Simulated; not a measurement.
**CF3 (trifluoromethyl radical): UCCSDT/STO-3G**

What is the electronic atomisation energy of CF3 (trifluoromethyl radical) at UCCSDT/STO-3G? 

The results are computed with an electronic-structure code.

31 further runs of the same task are left out: 6 that didn't finish, 25 set aside as unsound or not needed.

## 1. The structure to begin with

The species is CF3 (4 atoms), meant as a doublet with charge 0. SMILES: `F[C](F)F`. The shape is that of a PBE0-D4/def2-TZVP optimisation.

Bond lengths: F1–C2 1.313 Å, C2–F3 1.313 Å, C2–F4 1.313 Å. Angles: F1–C2–F3 111.4°, F1–C2–F4 111.4°, F3–C2–F4 111.4°.

## 2. A single-point energy at UCCSDT/STO-3G

The input, molecule.yaml:

```yaml
crystal:
  periodic: [false, false, false]
  atoms:
    - {symbol: F, position_ang: [-1.227500, 0.024900, 0.265400]}
    - {symbol: C, position_ang: [-0.039500, -0.059500, -0.286700]}
    - {symbol: F, position_ang: [0.658900, -1.044900, 0.227300]}
    - {symbol: F, position_ang: [0.608100, 1.079500, -0.205900]}
basis:
  gaussian:
    orbitals: STO-3G
accuracy: high
scf:
  omitted_lower_state_checks: [cluster_reference, increment]
correlation:
  method: ccsdt
  frozen_orbitals: {C: 1, F: 1}
magnetization:
  spin_polarized: true
  initial_magnetization: 1
```

Started as:

```
$ dft run molecule.yaml --threads 1 --pin off --max-ram 2610MiB --events-out events.jsonl --progress --plain --runs-dir runs
```

Output:

```text
Warning: RAYON_NUM_THREADS=1 ignored (pool sized by the plan → 1); use --threads N
Functional definition: HF
  name "HF"
  exchange = exact_x
  correlation = 0
these checks for a lower state are left out or cut short: cluster_reference, increment
366 factors; integrals over basis functions are off by at most 4.2e-8 eV
mean field evaluation 1: about -9016.3337 eV, gradient 2.1e1 eV
mean field evaluation 2: about -9016.5128 eV, gradient 2.2e1 eV
mean field evaluation 4: about -9019.8212 eV, gradient 1.8e0 eV
mean field evaluation 8: about -9019.8838 eV, gradient 6.4e-5 eV
mean field -9019.87874549 eV, -331.4744300035 hartree, gradient 2.6e-8 eV, S^2 0.754411; 0 other end points of the search recorded, 0 dependent functions left out
4 core orbitals not correlated: weight in the atoms' cores, before any rotation towards them, 1.000 or more for the frozen orbitals, at most 0.000 for the correlated occupied ones
reference -9019.87874549 eV, -331.4744300035 hartree; 13, 12 occupied and 3, 4 virtual orbitals, 366 factors
second order -2.39676158 eV of doubles, -0.00000000 eV of singles
cycle   1  -2.72558178 eV  change   -3.3e-1 eV  update   7.7e-2
cycle   2  -3.00200012 eV  change   -2.8e-1 eV  update   3.3e-2
cycle   3  -3.13058528 eV  change   -1.3e-1 eV  update   1.9e-2
cycle   4  -3.14600729 eV  change   -1.5e-2 eV  update   5.4e-3
cycle   5  -3.14527840 eV  change    7.3e-4 eV  update   2.8e-3
cycle   6  -3.14384749 eV  change    1.4e-3 eV  update   8.3e-4
cycle   7  -3.14374508 eV  change    1.0e-4 eV  update   3.8e-4
cycle   8  -3.14393272 eV  change   -1.9e-4 eV  update   1.5e-4
cycle   9  -3.14400712 eV  change   -7.4e-5 eV  update   5.1e-5
cycle  10  -3.14400445 eV  change    2.7e-6 eV  update   2.0e-5
cycle  11  -3.14399165 eV  change    1.3e-5 eV  update   8.7e-6
cycle  12  -3.14399479 eV  change   -3.1e-6 eV  update   3.1e-6
cycle  13  -3.14399408 eV  change    7.1e-7 eV  update   1.2e-6
cycle  14  -3.14399476 eV  change   -6.9e-7 eV  update   4.7e-7
cycle  15  -3.14399529 eV  change   -5.2e-7 eV  update   2.4e-7
cycle  16  -3.14399540 eV  change   -1.1e-7 eV  update   8.3e-8
cycle  17  -3.14399541 eV  change   -1.2e-8 eV  update   3.5e-8
cycle  18  -3.14399541 eV  change   -1.2e-9 eV  update   1.9e-8
cycle  19  -3.14399547 eV  change   -6.3e-8 eV  update   4.9e-8
cycle  20  -3.14399550 eV  change   -2.4e-8 eV  update   1.8e-8
cycle  21  -3.14399550 eV  change   -5.1e-9 eV  update   7.2e-9
cycle  22  -3.14399551 eV  change   -1.2e-9 eV  update   3.0e-9
Total energy: -9023.02274100 eV, -331.5899697072 hartree
Checks for a lower state left out: cluster_reference, increment
```

Wall time 0.91 s (1 thread of Arm Neoverse V2, shared host).

## 3. The C atom at the same level

The input, input.yaml:

```yaml
crystal:
  periodic: [false, false, false]
  atoms:
    - {symbol: C, position_ang: [0.000000, 0.000000, 0.000000]}
basis:
  gaussian:
    orbitals: STO-3G
magnetization:
  spin_polarized: true
  initial_magnetization: 2
correlation:
  method: ccsdt
  frozen_orbitals: {C: 1}
accuracy: high
scf:
  omitted_lower_state_checks: [cluster_reference, increment]
```

Run the same way, it converges to -37.21862 Eh (log not shown).

## 4. The F atom at the same level

The input, input.yaml:

```yaml
crystal:
  periodic: [false, false, false]
  atoms:
    - {symbol: F, position_ang: [0.000000, 0.000000, 0.000000]}
basis:
  gaussian: {orbitals: STO-3G}
magnetization: {spin_polarized: true, initial_magnetization: 1}
correlation: {method: ccsdt, frozen_orbitals: {F: 1}}
accuracy: high
scf: {omitted_lower_state_checks: [cluster_reference, increment]}
```

Run the same way, it converges to -97.98651 Eh (log not shown).

## 5. Results

At UCCSDT/STO-3G, 4 core orbitals frozen:

| quantity | value |
| --- | --- |
| molecule: total energy | -331.58997 Eh |
| molecule: correlation energy (4 core orbitals frozen) | -115.5 mEh |
| molecule: ⟨S²⟩ of the reference determinant | 0.754 |
| molecule: T1 diagnostic | 0.012 |
| C atom: total energy | -37.21862 Eh |
| C atom: correlation energy (1 core orbital frozen) | -20.2 mEh |
| C atom: ⟨S²⟩ of the reference determinant | 2.000 |
| C atom: T1 diagnostic | 0.000 |
| F atom: total energy | -97.98651 Eh |
| F atom: correlation energy (1 core orbital frozen) | 0.0 mEh |
| F atom: ⟨S²⟩ of the reference determinant | 0.750 |
| F atom: T1 diagnostic | 0.000 |
| electronic atomisation energy | 11.207 eV |

In words: Taking the molecule apart into free atoms costs 11.21 eV (1081 kJ/mol), before zero-point energy and without spin-orbit coupling. In a minimal basis such a difference can be off by several eV, whatever the method.
